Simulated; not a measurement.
# Lu4As4, 8 atoms: a scaling test

Wanted: the time that a relaxation at PBE takes for Lu4As4, and how the time changes with the share of the machine.

Program: an electronic-structure code (relaxation, PBE, plane waves PAW). Host: Intel Xeon 6975P-C (Granite Rapids), 96 cores, 190 hardware threads, 362 GiB; it was booked for these runs alone, one at a time. Each run is timed once from launch to exit, start-up included.

## (1) The system

The cell holds 8 atoms in 183 Å³, 2×2×1 copies of a database cell, with the atoms displaced at random so that no symmetry is left.

## (2) First run

Input file input.yaml:

```yaml
crystal:
  lattice:
    - [0.000000, 5.676382, 5.676382]
    - [5.676382, 0.000000, 5.676382]
    - [2.838191, 2.838191, 0.000000]
  atoms:
    - { symbol: Lu, position: [0.256170, 0.251737, 0.499364] }
    - { symbol: As, position: [-0.002396, 0.001114, -0.001602] }
    - { symbol: Lu, position: [0.250052, 0.754108, 0.522689] }
    - { symbol: As, position: [-0.000663, 0.494016, -0.005795] }
    - { symbol: Lu, position: [0.746168, 0.242475, 0.505316] }
    - { symbol: As, position: [0.491545, -0.000064, -0.002180] }
    - { symbol: Lu, position: [0.745331, 0.749106, 0.506688] }
    - { symbol: As, position: [0.509517, 0.497829, 0.003728] }
kpoints:
  mp_grid: { grid: [4, 4, 8] }
basis: { ecutwfc: 500 }
hamiltonian:
  xc: pbe
scf:
  occupations: { method: gaussian, width: 0.05 }
relax:
  f_tol: 0.03
  max_steps: 30
  escape_saddle: false
```

Started as:

```bash
$ dft run input.yaml --backend cpu --events-out ev --progress --plain --runs-dir out
```

Output, cut to the lines that bear on the results:

```text
[...]
Pseudopotentials: kind: paw
Pseudopotential: Lu, paw, valence charge 25, recommended cutoff 420 eV (normal), Lu.paw
Pseudopotential: As, paw, valence charge 15, recommended cutoff 420 eV (normal), As.paw
Functional definition: PBE
[...]
Crystal: 8 atoms, lattice volume = 182.900 Å³
Basis set: ecut = 500 eV, 4713 PW (Γ), exchange–correlation on 120×120×60 points (8 copies of the dense FFT grid, shifted against one another)
Bands: 96, of which v1, the nominal top of the filled ones, is band 80 counted from 1 (79 counted from 0)
Symmetry: 1 space group operations
Space group: P1 (ITA 1), of the structure as read, at distance tolerance 5.7e-5 Å
k-points: 68 of 128 (time reversal used)
[...]
SCF iter   1: F=—  HF=-78365.605761 eV  |F-HF|=—  |Δ(HF+E_count)|=         —  Δρ=9.01e-4  dr2=2.07e-3  ethr=1.77e-3  ⟨swp⟩=5.1  Hψ=25606  notcnv=0  defer=7
[...]
relax step   1: F+E_penalty+E_count = -78365.60112395 eV  Δ(F+E_penalty+E_count) = +0.000e0 eV  max|allowed force component| = 5.434e-1 eV/Å  Δτ_max = 0.0000 Å  (6 SCF iters, dr2 threshold 2.25e-5 eV, accepted)
[...]
relax step   2: F+E_penalty+E_count = -78365.46293246 eV  Δ(F+E_penalty+E_count) = +1.382e-1 eV  max|allowed force component| = 9.929e-1 eV/Å  Δτ_max = 0.1967 Å  (11 SCF iters, dr2 threshold 1.85e-5 eV, rejected (line search))
[...]
relax step   4: F+E_penalty+E_count = -78365.72982558 eV  Δ(F+E_penalty+E_count) = -9.548e-4 eV  max|allowed force component| = 1.023e-3 eV/Å  Δτ_max = 0.0092 Å  (7 SCF iters, accepted)
SCF converged after 7 iterations
Free energy (F): -78365.729826 eV
[...]
E sigma→0 (E₀):  -78365.728500 eV
Entropy (-TS):   -0.002651 eV (-0.331 meV/atom)
Fermi energy:    13.408790 eV
[...]
--- Forces (eV/Å), atoms counted from 1 ---
  atom   1  Lu     0.00008355    -0.00063905    -0.00041514
  atom   2  As     0.00017710     0.00021108    -0.00005117
  atom   3  Lu    -0.00102238    -0.00029389    -0.00052290
  atom   4  As     0.00052369     0.00010165     0.00020931
  atom   5  Lu     0.00032819     0.00033975     0.00066446
  atom   6  As    -0.00011261     0.00069208     0.00055521
  atom   7  Lu     0.00007561     0.00050387     0.00043645
  atom   8  As    -0.00005085    -0.00091376    -0.00087608
[...]
--- Relaxed structure (4 steps of the walk, 3 accepted, 0 SCFs on fresh bases) ---
  F+E_penalty+E_count = -78365.72982558 eV   max|allowed force component| = 1.023e-3 eV/Å
  atoms:
    - { symbol: Lu, position: [0.24947901581945006, 0.24879828616840746, 0.5035032846276668] }
    - { symbol: As, position: [-0.0005334581928490032, -0.001207729674465659, 0.0035295199735059044] }
    - { symbol: Lu, position: [0.24945818506447803, 0.7488001580698441, 0.5035803651063995] }
    - { symbol: As, position: [-0.0005337568546550098, 0.49878195583924767, 0.0035050760539358516] }
    - { symbol: Lu, position: [0.7494585738867303, 0.24877562653368884, 0.503539378777327] }
    - { symbol: As, position: [0.4994478278509269, -0.0012092076781664296, 0.003515750577884613] }
    - { symbol: Lu, position: [0.7494614091501007, 0.7487886743478579, 0.5034935100255675] }
    - { symbol: As, position: [0.4994862032758179, 0.49879323639358636, 0.0035411148577128015] }
```

Wall time 6.1 s, CPU time 7.7 min, peak memory 7 GiB, 36 SCF iterations in all (96 threads).

Size of the job: 68 k-points, 4713 plane waves, 96 bands, 160 valence electrons, 1 symmetry operation.

Where the time went (the program's own counters):

```csv
phase,seconds,share of the wall time
diag,3.9,64 %
density,0.39,6 %
potential,0.28,5 %
complement_search,0.23,4 %
mixing,0.14,2 %
```

## (3) On 16 threads

input.yaml is that of step 2.

Started as:

```bash
$ dft run input.yaml --threads 16 --backend cpu --events-out ev --progress --plain --runs-dir out
```

Output, cut to the lines that bear on the results:

```text
[...]
pinning: not binding workers (pin `auto` leaves the workers unbound: the CPU quota is narrower than the CPUs that the planning thread may run on, so engines sharing the machine would bind the same CPUs; pin `on` binds them even so)
[...]
[... 4 set-up lines as earlier in the session ...]
[...]
Crystal: 8 atoms, lattice volume = 182.900 Å³
Basis set: ecut = 500 eV, 4713 PW (Γ), exchange–correlation on 120×120×60 points (8 copies of the dense FFT grid, shifted against one another)
Bands: 96, of which v1, the nominal top of the filled ones, is band 80 counted from 1 (79 counted from 0)
[... 1 set-up line as earlier in the session ...]
[...]
  atom   7  Lu     0.00007568     0.00050387     0.00043646
  atom   8  As    -0.00005086    -0.00091383    -0.00087609
[...]
--- Relaxed structure (4 steps of the walk, 3 accepted, 0 SCFs on fresh bases) ---
  F+E_penalty+E_count = -78365.72982558 eV   max|allowed force component| = 1.023e-3 eV/Å
  atoms:
    - { symbol: Lu, position: [0.24947901502520028, 0.24879828744214347, 0.5035032820854346] }
    - { symbol: As, position: [-0.0005334587470565742, -0.0012077301241289109, 0.0035295216956186927] }
    - { symbol: Lu, position: [0.2494581850801399, 0.7488001583887032, 0.5035803672290107] }
    - { symbol: As, position: [-0.0005337566942997807, 0.4987819559308133, 0.003505074388480134] }
    - { symbol: Lu, position: [0.7494585739510914, 0.2487756262563564, 0.5035393803944357] }
    - { symbol: As, position: [0.4994478277072286, -0.0012092074292047172, 0.0035157486004675498] }
    - { symbol: Lu, position: [0.7494614096429324, 0.7487886734278033, 0.5034935086911787] }
    - { symbol: As, position: [0.49948620403476396, 0.498793236107514, 0.00354111691537351] }
```

Wall time 19 s, CPU time 4.9 min, peak memory 2.8 GiB, 36 SCF iterations in all (16 threads).

## (4) Scaling over threads

```csv
threads,wall time,speed-up,efficiency,CPU time
16,19 s,1,100 %,4.9 min
96,6.1 s,3.2,53 %,7.7 min
```

## (5) Results

```
                      quantity                 value
                     reference   6.1 s on 96 threads
          fastest over threads           6.1 s on 96
speed-up from 16 to 96 threads  3.2 (53 % efficient)
```

Going from 16 to 96 threads cuts the time by a factor of 3.2, 53 % of the ideal. In the reference run the eigensolver takes 64 % of the time. The figures hold for this build, input and host.
